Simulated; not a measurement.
# K3Ru2: one candidate of a structure search, part 2 of 4

The task: take a trial cell of K3Ru2 to zero force and stress.

DFT PBE, scalar-relativistic, plane waves, PAW.

## Step 3: A loose first relaxation

The input, input.yaml:

```yaml
crystal:
  lattice:
    - [4.14960176, 0.0, 0.0]
    - [-2.07480088, 3.59366054, 0.0]
    - [0.0, 0.0, 15.58573054]
  atoms:
    - { symbol: K, position: [0.0, 0.0, 0.0] }
    - { symbol: K, position: [0.66666667, 0.33333333, 0.49979828] }
    - { symbol: K, position: [0.33333333, 0.66666667, 0.74989914] }
    - { symbol: Ru, position: [0.33333333, 0.66666667, 0.17668214] }
    - { symbol: Ru, position: [0.0, 0.0, 0.32311614] }
basis:
  ecutwfc: 420
kpoints:
  mp_grid: { grid: [6, 6, 1] }
hamiltonian:
  xc: pbe
scf:
  occupations: { method: gaussian, width: 0.1 }
  lower_state_search: "off"
output:
  forces: true
  stress: true
  eigenvalues: true
relax:
  adjacent_minimum: "off"
  f_tol: 0.04
  max_steps: 70
  cell: { stress_tol: 0.4 }
```

Run with:

```sh
dft run input.yaml --threads 1 --pin off --max-ram 2560MiB --backend cpu --events-out ev --progress --plain --runs-dir out
```

What it wrote:

```text
Warning: RAYON_NUM_THREADS=1 ignored (pool sized by the plan → 1); use --threads N
Engine: dft, aarch64-unknown-linux-gnu
Pseudopotentials: kind: paw
Pseudopotential: K, paw, valence charge 9, recommended cutoff 420 eV (normal), K.paw
Pseudopotential: Ru, paw, valence charge 16, recommended cutoff 420 eV (normal), Ru.paw
Functional definition: PBE
  parameter kappa = 0.804
  parameter beta = 0.06672455060314922
  exchange = pbe_x(kappa = kappa, mu = beta*pi^2/3)
  correlation = pbe_c(beta = beta)
Crystal: 5 atoms, lattice volume = 232.418 Å³
Basis set: ecut = 420 eV, 4463 PW (Γ), exchange–correlation on 60×60×216 points (8 copies of the dense FFT grid, shifted against one another)
Bands: 36, of which v1, the nominal top of the filled ones, is band 30 counted from 1 (29 counted from 0)
Symmetry: 6 space group operations
Space group: P3m1 (ITA 156), of the structure as read, at distance tolerance 6.1e-5 Å
k-points: 7 of 36 (time reversal used)
Non-local potential: K, projectors of the file, l = 0: 3, l = 1: 2, l = 2: 2
Non-local potential: Ru, projectors of the file, l = 0: 3, l = 1: 2, l = 2: 2, l = 3: 1
PAW form: soft (Blöchl's): semilocal exchange-correlation on the pseudo side does not see the compensation charge
PAW one-centre angular grid: K, 110 points (default); XC on 64 Gauss nodes
PAW one-centre angular grid: Ru, 590 points (default); XC on 64 Gauss nodes
Initial density: superposition of atomic densities (neutral atoms: chi_scale 0, normalization atom), corrected by the library's trained network
Initial wavefunctions: pseudopotential atomic-orbital guess
Functional: x = pbe(κ = 0.804, μ = 0.2195149727645171), c = pbe(β = 0.06672455060314922)
SCF iter   1: F=—  HF=-16361.415705 eV  |F-HF|=—  |Δ(HF+E_count)|=         —  Δρ=1.12e-2  dr2=2.44e0  ethr=1.77e-3  ⟨swp⟩=6.4  Hψ=977  notcnv=0
preconditioner: auto → Kerker (q_TF=auto, 2.171 Å⁻¹)  [metal: Δε(μ)=0.018 eV  Ē_g=1.848 eV  σ=0.100 eV  W_gap=0.10  n_scr=52 (ndim 8)  ℏωp=10.6 eV  f_vac=0.000  D(μ)=22.46/eV (n_scr^D=290)]
SCF iter   2: F=—  HF=-16361.357790 eV  |F-HF|=—  |Δ(HF+E_count)|=   5.79e-2  Δρ=5.38e-3  dr2=1.18e0  ethr=1.77e-3  ⟨swp⟩=1.0  Hψ=308  notcnv=0
SCF iter   3: F=—  HF=-16361.317909 eV  |F-HF|=—  |Δ(HF+E_count)|=   3.99e-2  Δρ=7.67e-3  dr2=1.99e-1  ethr=1.77e-3  ⟨swp⟩=1.0  Hψ=248  notcnv=0
SCF iter   4: F=—  HF=-16361.304698 eV  |F-HF|=—  |Δ(HF+E_count)|=   1.32e-2  Δρ=2.92e-3  dr2=2.82e-2  ethr=3.38e-4  ⟨swp⟩=1.0  Hψ=264  notcnv=0
SCF iter   5: F=—  HF=-16361.301805 eV  |F-HF|=—  |Δ(HF+E_count)|=   2.89e-3  Δρ=7.14e-4  dr2=9.34e-3  ethr=4.77e-5  ⟨swp⟩=1.1  Hψ=249  notcnv=0
SCF iter   6: F=—  HF=-16361.301241 eV  |F-HF|=—  |Δ(HF+E_count)|=   5.64e-4  Δρ=9.90e-4  dr2=3.54e-3  ethr=1.58e-5  ⟨swp⟩=1.0  Hψ=256  notcnv=0
SCF iter   7: F=—  HF=-16361.301031 eV  |F-HF|=—  |Δ(HF+E_count)|=   2.09e-4  Δρ=1.85e-4  dr2=6.15e-4  ethr=5.99e-6  ⟨swp⟩=1.0  Hψ=256  notcnv=0
SCF iter   8: F=—  HF=-16361.301042 eV  |F-HF|=—  |Δ(HF+E_count)|=   1.06e-5  Δρ=2.17e-4  dr2=1.74e-3  ethr=1.04e-6  ⟨swp⟩=1.1  Hψ=249  notcnv=0  recentre
SCF iter   9: F=—  HF=-16361.301050 eV  |F-HF|=—  |Δ(HF+E_count)|=   8.38e-6  Δρ=2.35e-4  dr2=2.10e-3  ethr=1.04e-6  ⟨swp⟩=1.0  Hψ=248  notcnv=0
SCF iter  10: F=—  HF=-16361.301000 eV  |F-HF|=—  |Δ(HF+E_count)|=   5.05e-5  Δρ=4.50e-5  dr2=7.71e-5  ethr=1.04e-6  ⟨swp⟩=1.0  Hψ=248  notcnv=0
SCF iter  11: F=—  HF=-16361.300734 eV  |F-HF|=—  |Δ(HF+E_count)|=   2.66e-4  Δρ=7.35e-6  dr2=1.59e-6  ethr=1.31e-7  ⟨swp⟩=1.0  Hψ=252  notcnv=0  defer=4
SCF iter  12: F=-16361.300734 eV  HF=-16361.300734 eV  |F-HF|=4.87e-8  |Δ(HF+E_count)|=   4.27e-8  Δρ=2.56e-6  dr2=6.36e-8  ethr=1.69e-10  ⟨swp⟩=6.0  Hψ=1031  notcnv=0
SCF 1 converged in 12 iterations: F = -16361.300734 eV  dr2 = 6.36e-8
relax step   1: F+E_penalty+E_count = -16361.30073415 eV  Δ(F+E_penalty+E_count) = +0.000e0 eV  max|allowed force component| = 2.414e0 eV/Å  Δτ_max = 0.0000 Å  P = -4.900 GPa  Ω = 232.418 Å³  (12 SCF iters, dr2 threshold 1.00e-7 eV, accepted)
Crystal: 5 atoms, lattice volume = 220.578 Å³
Basis set: ecut = 420 eV, 4299 PW (Γ), exchange–correlation on 60×60×216 points (8 copies of the dense FFT grid, shifted against one another)
Initial density: handed on by an earlier stage of this run
Initial wavefunctions: those handed on with the density
SCF iter   1: F=—  HF=-16364.502272 eV  |F-HF|=—  |Δ(HF+E_count)|=         —  Δρ=5.54e-2  dr2=6.43e1  ethr=3.10e-3  ⟨swp⟩=5.7  Hψ=888  notcnv=0
preconditioner: auto → Kerker (q_TF=auto, 2.190 Å⁻¹)  [metal: Δε(μ)=0.012 eV  Ē_g=1.720 eV  σ=0.100 eV  W_gap=0.07  n_scr=52 (ndim 8)  ℏωp=10.9 eV  f_vac=0.000  D(μ)=15.15/eV (n_scr^D=160)]
SCF iter   2: F=—  HF=-16363.243292 eV  |F-HF|=—  |Δ(HF+E_count)|=    1.26e0  Δρ=2.00e-2  dr2=1.24e1  ethr=3.10e-3  ⟨swp⟩=2.0  Hψ=344  notcnv=0
SCF iter   3: F=—  HF=-16362.971427 eV  |F-HF|=—  |Δ(HF+E_count)|=   2.72e-1  Δρ=7.58e-3  dr2=8.78e-2  ethr=3.10e-3  ⟨swp⟩=2.0  Hψ=273  notcnv=0
SCF iter   4: F=—  HF=-16362.969640 eV  |F-HF|=—  |Δ(HF+E_count)|=   1.79e-3  Δρ=5.59e-3  dr2=1.52e-1  ethr=1.49e-4  ⟨swp⟩=2.3  Hψ=429  notcnv=0  defer=2
SCF iter   5: F=—  HF=-16362.964071 eV  |F-HF|=—  |Δ(HF+E_count)|=   5.57e-3  Δρ=1.40e-3  dr2=5.65e-3  ethr=1.49e-4  ⟨swp⟩=1.0  Hψ=258  notcnv=0  defer=2
SCF iter   6: F=—  HF=-16362.963758 eV  |F-HF|=—  |Δ(HF+E_count)|=   3.13e-4  Δρ=8.13e-4  dr2=8.39e-3  ethr=9.57e-6  ⟨swp⟩=1.0  Hψ=250  notcnv=0  defer=2
SCF iter   7: F=—  HF=-16362.963635 eV  |F-HF|=—  |Δ(HF+E_count)|=   1.22e-4  Δρ=5.77e-4  dr2=1.29e-3  ethr=9.57e-6  ⟨swp⟩=1.0  Hψ=250  notcnv=0  defer=2
SCF iter   8: F=—  HF=-16362.963602 eV  |F-HF|=—  |Δ(HF+E_count)|=   3.38e-5  Δρ=2.51e-4  dr2=1.01e-4  ethr=2.18e-6  ⟨swp⟩=1.0  Hψ=250  notcnv=0  defer=2
SCF iter   9: F=—  HF=-16362.963296 eV  |F-HF|=—  |Δ(HF+E_count)|=   3.06e-4  Δρ=4.18e-5  dr2=2.63e-5  ethr=1.71e-7  ⟨swp⟩=1.0  Hψ=252  notcnv=0  defer=2
SCF iter  10: F=—  HF=-16362.963296 eV  |F-HF|=—  |Δ(HF+E_count)|=   3.23e-7  Δρ=2.28e-5  dr2=1.01e-5  ethr=4.46e-8  ⟨swp⟩=1.7  Hψ=261  notcnv=0  defer=2
SCF iter  11: F=—  HF=-16362.963296 eV  |F-HF|=—  |Δ(HF+E_count)|=   1.64e-7  Δρ=1.01e-5  dr2=1.93e-6  ethr=1.72e-8  ⟨swp⟩=1.0  Hψ=250  notcnv=0  defer=2
SCF iter  12: F=-16362.963296 eV  HF=-16362.963296 eV  |F-HF|=2.39e-8  |Δ(HF+E_count)|=   4.34e-8  Δρ=2.32e-6  dr2=4.39e-8  ethr=8.47e-10  ⟨swp⟩=7.1  Hψ=931  notcnv=0
SCF 2 converged in 12 iterations: F = -16362.963296 eV  dr2 = 4.39e-8
relax step   2: F+E_penalty+E_count = -16362.96329583 eV  Δ(F+E_penalty+E_count) = -1.663e0 eV  max|allowed force component| = 3.758e0 eV/Å  Δτ_max = 0.1992 Å  P = -5.284 GPa  Ω = 220.578 Å³  energy of the carried Pulay correction = +5.388e-4 eV  (12 SCF iters, dr2 threshold 5.00e-7 eV, accepted)
Crystal: 5 atoms, lattice volume = 213.225 Å³
Basis set: ecut = 420 eV, 4143 PW (Γ), exchange–correlation on 60×60×216 points (8 copies of the dense FFT grid, shifted against one another)
SCF iter   1: F=—  HF=-16366.185640 eV  |F-HF|=—  |Δ(HF+E_count)|=         —  Δρ=4.88e-2  dr2=4.81e1  ethr=3.10e-3  ⟨swp⟩=6.3  Hψ=915  notcnv=0
preconditioner: auto → Kerker (q_TF=auto, 2.202 Å⁻¹)  [metal: Δε(μ)=0.063 eV  Ē_g=2.121 eV  σ=0.100 eV  W_gap=0.34  n_scr=52 (ndim 8)  ℏωp=11.1 eV  f_vac=0.000  D(μ)=7.79/eV (n_scr^D=66)]
SCF iter   2: F=—  HF=-16365.113116 eV  |F-HF|=—  |Δ(HF+E_count)|=    1.07e0  Δρ=1.75e-2  dr2=9.73e0  ethr=3.10e-3  ⟨swp⟩=2.1  Hψ=354  notcnv=0  defer=1
SCF iter   3: F=—  HF=-16364.862921 eV  |F-HF|=—  |Δ(HF+E_count)|=   2.50e-1  Δρ=6.18e-3  dr2=1.06e-1  ethr=3.10e-3  ⟨swp⟩=2.3  Hψ=331  notcnv=0  defer=1
SCF iter   4: F=—  HF=-16364.852945 eV  |F-HF|=—  |Δ(HF+E_count)|=   9.98e-3  Δρ=1.77e-3  dr2=3.71e-2  ethr=1.79e-4  ⟨swp⟩=2.3  Hψ=388  notcnv=0
SCF iter   5: F=—  HF=-16364.851570 eV  |F-HF|=—  |Δ(HF+E_count)|=   1.38e-3  Δρ=8.54e-4  dr2=5.19e-3  ethr=6.28e-5  ⟨swp⟩=1.0  Hψ=251  notcnv=0
SCF iter   6: F=—  HF=-16364.851403 eV  |F-HF|=—  |Δ(HF+E_count)|=   1.68e-4  Δρ=3.21e-4  dr2=5.57e-4  ethr=8.79e-6  ⟨swp⟩=1.0  Hψ=259  notcnv=0
SCF iter   7: F=—  HF=-16364.851411 eV  |F-HF|=—  |Δ(HF+E_count)|=   8.76e-6  Δρ=9.49e-5  dr2=3.18e-5  ethr=9.44e-7  ⟨swp⟩=2.0  Hψ=307  notcnv=0
SCF iter   8: F=—  HF=-16364.851136 eV  |F-HF|=—  |Δ(HF+E_count)|=   2.75e-4  Δρ=4.34e-5  dr2=2.50e-5  ethr=5.39e-8  ⟨swp⟩=1.6  Hψ=280  notcnv=0
SCF iter   9: F=—  HF=-16364.851136 eV  |F-HF|=—  |Δ(HF+E_count)|=   8.42e-8  Δρ=2.02e-5  dr2=3.11e-6  ethr=4.24e-8  ⟨swp⟩=1.0  Hψ=250  notcnv=0
SCF iter  10: F=-16364.851136 eV  HF=-16364.851136 eV  |F-HF|=2.96e-7  |Δ(HF+E_count)|=   2.85e-8  Δρ=1.10e-5  dr2=4.83e-7  ethr=8.47e-10  ⟨swp⟩=7.1  Hψ=1052  notcnv=0
SCF 3 converged in 10 iterations: F = -16364.851136 eV  dr2 = 4.83e-7
relax step   3: F+E_penalty+E_count = -16364.85113597 eV  Δ(F+E_penalty+E_count) = -1.888e0 eV  max|allowed force component| = 4.370e0 eV/Å  Δτ_max = 0.1961 Å  P = -5.218 GPa  Ω = 213.225 Å³  energy of the carried Pulay correction = +8.878e-4 eV  (10 SCF iters, dr2 threshold 5.00e-7 eV, accepted)
[... from here on, the SCF cycles and remarks between the steps are left out ...]
relax step   4: F+E_penalty+E_count = -16366.43775015 eV  Δ(F+E_penalty+E_count) = -1.587e0 eV  max|allowed force component| = 2.575e0 eV/Å  Δτ_max = 0.1954 Å  P = -4.038 GPa  Ω = 207.369 Å³  energy of the carried Pulay correction = +1.174e-3 eV  (11 SCF iters, dr2 threshold 5.00e-7 eV, accepted)
relax step   5: F+E_penalty+E_count = -16367.02038740 eV  Δ(F+E_penalty+E_count) = -5.826e-1 eV  max|allowed force component| = 6.658e-1 eV/Å  Δτ_max = 0.1949 Å  P = -0.593 GPa  Ω = 197.147 Å³  energy of the carried Pulay correction = +1.693e-3 eV  (10 SCF iters, dr2 threshold 5.00e-7 eV, accepted)
relax step   6: F+E_penalty+E_count = -16367.37778145 eV  Δ(F+E_penalty+E_count) = -3.574e-1 eV  max|allowed force component| = 6.358e-1 eV/Å  Δτ_max = 0.1946 Å  P = -0.105 GPa  Ω = 194.247 Å³  energy of the carried Pulay correction = +1.844e-3 eV  (11 SCF iters, dr2 threshold 5.00e-7 eV, accepted)
relax step   7: F+E_penalty+E_count = -16367.62366150 eV  Δ(F+E_penalty+E_count) = -2.459e-1 eV  max|allowed force component| = 5.948e-1 eV/Å  Δτ_max = 0.1964 Å  P = +0.471 GPa  Ω = 193.125 Å³  energy of the carried Pulay correction = +1.904e-3 eV  (10 SCF iters, dr2 threshold 5.00e-7 eV, accepted)
relax step   8: F+E_penalty+E_count = -16367.71561309 eV  Δ(F+E_penalty+E_count) = -9.195e-2 eV  max|allowed force component| = 3.512e-1 eV/Å  Δτ_max = 0.1936 Å  P = +0.384 GPa  Ω = 193.003 Å³  energy of the carried Pulay correction = +1.910e-3 eV  (11 SCF iters, dr2 threshold 5.00e-7 eV, accepted)
relax step   9: F+E_penalty+E_count = -16367.71961256 eV  Δ(F+E_penalty+E_count) = -3.999e-3 eV  max|allowed force component| = 2.207e-1 eV/Å  Δτ_max = 0.1115 Å  P = +0.463 GPa  Ω = 192.181 Å³  energy of the carried Pulay correction = +1.954e-3 eV  (10 SCF iters, dr2 threshold 5.00e-7 eV, accepted)
relax step  10: F+E_penalty+E_count = -16367.73199504 eV  Δ(F+E_penalty+E_count) = -1.238e-2 eV  max|allowed force component| = 3.977e-2 eV/Å  Δτ_max = 0.0510 Å  P = +0.096 GPa  Ω = 194.595 Å³  energy of the carried Pulay correction = +1.826e-3 eV  (7 SCF iters, dr2 threshold 5.00e-7 eV, accepted)
Basis set: ecut = 420 eV, 3813 PW (Γ), exchange–correlation on 60×60×192 points (8 copies of the dense FFT grid, shifted against one another)
Initial wavefunctions: pseudopotential atomic-orbital guess (no wavefunctions were taken with the density)
iter 1 solved again at ethr=8.98e-7 eV; its pass at ethr=3.10e-3 eV (dr2=5.30e-4 eV) is discarded
SCF iter   1: F=—  HF=-16367.728945 eV  |F-HF|=—  |Δ(HF+E_count)|=         —  Δρ=2.30e-4  dr2=1.59e-5  ethr=8.98e-7  ⟨swp⟩=3.1  Hψ=1549  notcnv=0
preconditioner: auto → LDOS  [metal: Δε(μ)=0.108 eV  Ē_g=9.678 eV  σ=0.100 eV  W_gap=0.50  n_scr=38 (ndim 8)  ℏωp=16.2 eV  f_vac=0.028  D(μ)=8.18/eV (n_scr^D=66)  β→1.0]
SCF iter   2: F=—  HF=-16367.728966 eV  |F-HF|=—  |Δ(HF+E_count)|=   2.09e-5  Δρ=5.00e-5  dr2=3.07e-6  ethr=2.69e-8  ⟨swp⟩=2.0  Hψ=460  notcnv=0
SCF iter   3: F=—  HF=-16367.729146 eV  |F-HF|=—  |Δ(HF+E_count)|=   1.80e-4  Δρ=1.57e-5  dr2=4.91e-7  ethr=5.20e-9  ⟨swp⟩=2.0  Hψ=461  notcnv=0
SCF iter   4: F=—  HF=-16367.729146 eV  |F-HF|=—  |Δ(HF+E_count)|=   6.05e-8  Δρ=3.87e-6  dr2=3.92e-8  ethr=8.32e-10  ⟨swp⟩=2.0  Hψ=316  notcnv=0
SCF iter   5: F=—  HF=-16367.729146 eV  |F-HF|=—  |Δ(HF+E_count)|=   2.78e-9  Δρ=1.44e-6  dr2=5.23e-9  ethr=6.65e-11  ⟨swp⟩=2.1  Hψ=350  notcnv=0
SCF iter   6: F=-16367.729146 eV  HF=-16367.729146 eV  |F-HF|=4.53e-10  |Δ(HF+E_count)|=  7.44e-10  Δρ=3.71e-7  dr2=7.93e-10  ethr=5.42e-12  ⟨swp⟩=4.9  Hψ=839  notcnv=0
SCF 11 converged in 6 iterations: F = -16367.729146 eV  dr2 = 7.93e-10
relax step  11: F+E_penalty+E_count = -16367.72914565 eV  Δ(F+E_penalty+E_count) = +2.849e-3 eV  max|allowed force component| = 3.952e-2 eV/Å  Δτ_max = 0.0000 Å  P = +0.105 GPa  Ω = 194.595 Å³  stress off target by 2.03e-1 GPa  SCF on the basis re-selected at this cell (its energy is not comparable with the rows above)  (6 SCF iters)
basis re-selected at this cell: Δ(F+E_penalty+E_count) = +2.849e-3 eV, ΔP = +0.009 GPa vs the last step (what re-selecting the basis moved, of the pressure what is left beyond the Pulay correction that the steps carried, after the strain that the cell walked since its last selection, with what the two solves' SCF thresholds leave and, on support functions, any second-order correction that the steps lacked; it is no measure of the basis error at this ecutwfc). The dense FFT grid was sized anew with the basis: this SCF ran on 30×30×96 points, the steps before it on 30×30×108, so part of this shift can come from that change (see relax.cell in the input reference). This SCF's stress stands 2.03e-1 GPa from its target on what of the cell is left free (relax.cell.stress_tol is 4.00e-1 GPa) and its largest allowed force component is 3.95e-2 eV/Å (relax.f_tol is 4.00e-2 eV/Å): within both
SCF converged after 6 iterations
Free energy (F): -16367.729146 eV
Harris-Foulkes:  -16367.729146 eV  (|F-HF|=4.53e-10)
Internal energy: -16367.688233 eV  (E = F + TS)
E sigma→0 (E₀):  -16367.708689 eV
Entropy (-TS):   -0.040913 eV (-8.183 meV/atom)
Fermi energy:    5.510576 eV
--- Per-component energies (eV) ---
  E_band       = -972.218403
  E_kinetic    = 1788.162729
  E_local      = -13970.892139  (includes V_loc(G=0)·N_el)
  E_nonlocal   = 730.029550
  E_hartree    = 5990.074648
  E_xc         = -781.049515
  E_vxc        = -965.511652  (∫ρ·V_xc dr)
  E_paw        = -9269.380728  (= ΣΔE_a)
  E_vpaw       = -534.156235  (= ΣTr[D̂ρ^β])
  E_aug_tail   = -0.000386  (compensation charges beyond the density's cutoff)
  E_ewald      = -854.632393
  E_smearing   = -0.040913  (= −TS)
  E_closure    = -0.000000  (closes the sum)
  Σ components = -16367.729146   (vs F -16367.729146, Δ=0.00e0)
--- Forces (eV/Å), atoms counted from 1 ---
  atom   1  K     -0.00000000    -0.00000000     0.03952480
  atom   2  K     -0.00000000    -0.00000000    -0.01258650
  atom   3  K     -0.00000000    -0.00000000    -0.00229668
  atom   4  Ru     0.00000000     0.00000000     0.00172225
  atom   5  Ru     0.00000000    -0.00000000    -0.02633656
  max |Σ_I F_I| component: 2.73e-5 eV/Å
--- Stress (GPa, compression-positive) ---
        0.055580      -0.000000      -0.000000
       -0.000000       0.055580      -0.000000
        0.000000      -0.000000       0.202904
  P = ⅓ Tr σ = 0.1047 GPa (1.047 kbar)
--- Band table (eV; the first three rows and the last of 7) ---
  k-point 0: bands = ["-67.0688", "-66.7162", "-37.5269", "-37.5269", "-36.8015", "-36.6100", "-36.5052", "-36.5052", "-26.9059", "-25.7105", "-25.3947", "-10.3817", "-10.3062", "-10.3062", "-9.1985", "-9.1415", "-9.1415", "-8.9252", "-8.8149", "-8.8149", "1.1536", "2.5172", "2.5172", "2.9729", "3.1645", "3.1645", "3.5512", "4.0893", "4.7248", "4.7248", "5.0162", "6.1116", "6.2349", "6.2349", "6.3376", "8.6847"]
  k-point 1: bands = ["-67.0485", "-66.7373", "-37.5505", "-37.4877", "-36.7810", "-36.6777", "-36.4974", "-36.4792", "-26.9012", "-25.7056", "-25.3898", "-10.3730", "-10.3628", "-10.3189", "-9.1997", "-9.1888", "-9.1546", "-8.9149", "-8.8754", "-8.8285", "1.5297", "2.1750", "2.2982", "3.0575", "3.3279", "3.4335", "3.8116", "4.1924", "4.6401", "4.8156", "5.0524", "6.0196", "6.4222", "6.6538", "6.8692", "8.9188"]
  k-point 2: bands = ["-66.9962", "-66.7913", "-37.5945", "-37.3920", "-36.8120", "-36.7247", "-36.5156", "-36.4303", "-26.8916", "-25.6959", "-25.3799", "-10.4732", "-10.3554", "-10.3442", "-9.3132", "-9.1805", "-9.1693", "-8.9932", "-8.8941", "-8.8553", "1.7218", "2.1558", "2.2927", "3.0902", "3.1442", "3.4838", "4.2490", "4.7824", "5.1449", "5.4919", "5.4920", "6.1344", "6.7133", "7.4566", "7.6987", "7.7971"]
  k-point 6: bands = ["-66.9088", "-66.8800", "-37.6617", "-37.1020", "-37.0933", "-36.6349", "-36.6140", "-36.3598", "-26.8845", "-25.6886", "-25.3725", "-10.4596", "-10.4596", "-10.3421", "-9.3005", "-9.2976", "-9.1548", "-8.9799", "-8.9769", "-8.8791", "1.0320", "2.5683", "2.6614", "2.6711", "3.5338", "3.6014", "5.0457", "5.0704", "5.8031", "6.7732", "6.8359", "7.1641", "7.3138", "7.3270", "7.4070", "7.5305"]
--- Relaxed structure (10 steps of the walk, 10 accepted, 1 SCFs on fresh bases) ---
  F+E_penalty+E_count = -16367.72914565 eV   max|allowed force component| = 3.952e-2 eV/Å   (the final SCF, on the basis selected at the relaxed cell)
  cell:  # Å, volume = 194.5950 Å³
    - [4.045020375960548, -7.740577377926545e-18, -3.812865137650825e-33]
    - [-2.022510187980274, 3.5030904044075157, 5.8088411974913795e-33]
    - [-1.432096187917254e-32, 1.6924773129931184e-32, 13.732815590634306]
  atoms:
    - { symbol: K, position: [-3.7007434119706026e-17, 3.182639352285897e-17, 0.043642837409392815] }
    - { symbol: K, position: [0.6666666666666665, 0.33333333333333337, 0.4462586595276702] }
    - { symbol: K, position: [0.33333333333333337, 0.6666666666666667, 0.7455986219258902] }
    - { symbol: Ru, position: [0.33333333333333337, 0.6666666666666667, 0.24062483693349163] }
    - { symbol: Ru, position: [-3.7007434119706026e-17, 3.182639352285897e-17, 0.2733707442035553] }
```

Run time: 1.8 min. Hardware: 1 thread of Arm Neoverse N1, shared host; peak memory 0.41 GiB.

Relaxation path:

| step | energy from step 1 (eV/cell) | largest force component (eV/Å) | pressure (GPa) | volume (Å³) |
| --- | --- | --- | --- | --- |
| 1 | 0.0000 | 2.4145 | -4.90 | 232.42 |
| 2 | -1.6626 | 3.7578 | -5.28 | 220.58 |
| 3 | -3.5504 | 4.3702 | -5.22 | 213.22 |
| 4 | -5.1370 | 2.5746 | -4.04 | 207.37 |
| 5 | -5.7197 | 0.6658 | -0.59 | 197.15 |
| 6 | -6.0770 | 0.6358 | -0.11 | 194.25 |
| 7 | -6.3229 | 0.5948 | 0.47 | 193.12 |
| 8 | -6.4149 | 0.3512 | 0.38 | 193.00 |
| 9 | -6.4189 | 0.2207 | 0.46 | 192.18 |
| 10 | -6.4313 | 0.0398 | 0.10 | 194.59 |
| 11 | -6.4284 | 0.0395 | 0.10 | 194.59 |

Step 1 is the start. Step 11 repeats the geometry before it on a plane-wave basis chosen anew for that cell, so its energy need not be comparable with the rows above.

|  | before | after | change |
| --- | --- | --- | --- |
| a (Å) | 4.150 | 4.045 | -2.5 % |
| b (Å) | 4.150 | 4.045 | -2.5 % |
| c (Å) | 15.586 | 13.733 | -11.9 % |
| volume (Å³/atom) | 46.48 | 38.92 | -16.3 % |
| shortest distance (Å) | 3.309 | 2.378 | -28.1 % |
| space group (0.01 Å) | P3m1 | P3m1 | same |

Forces and stress were held to the start's 6 operations: a distortion of lower symmetry was not tested.

(Part 2 of 4 ends here.)
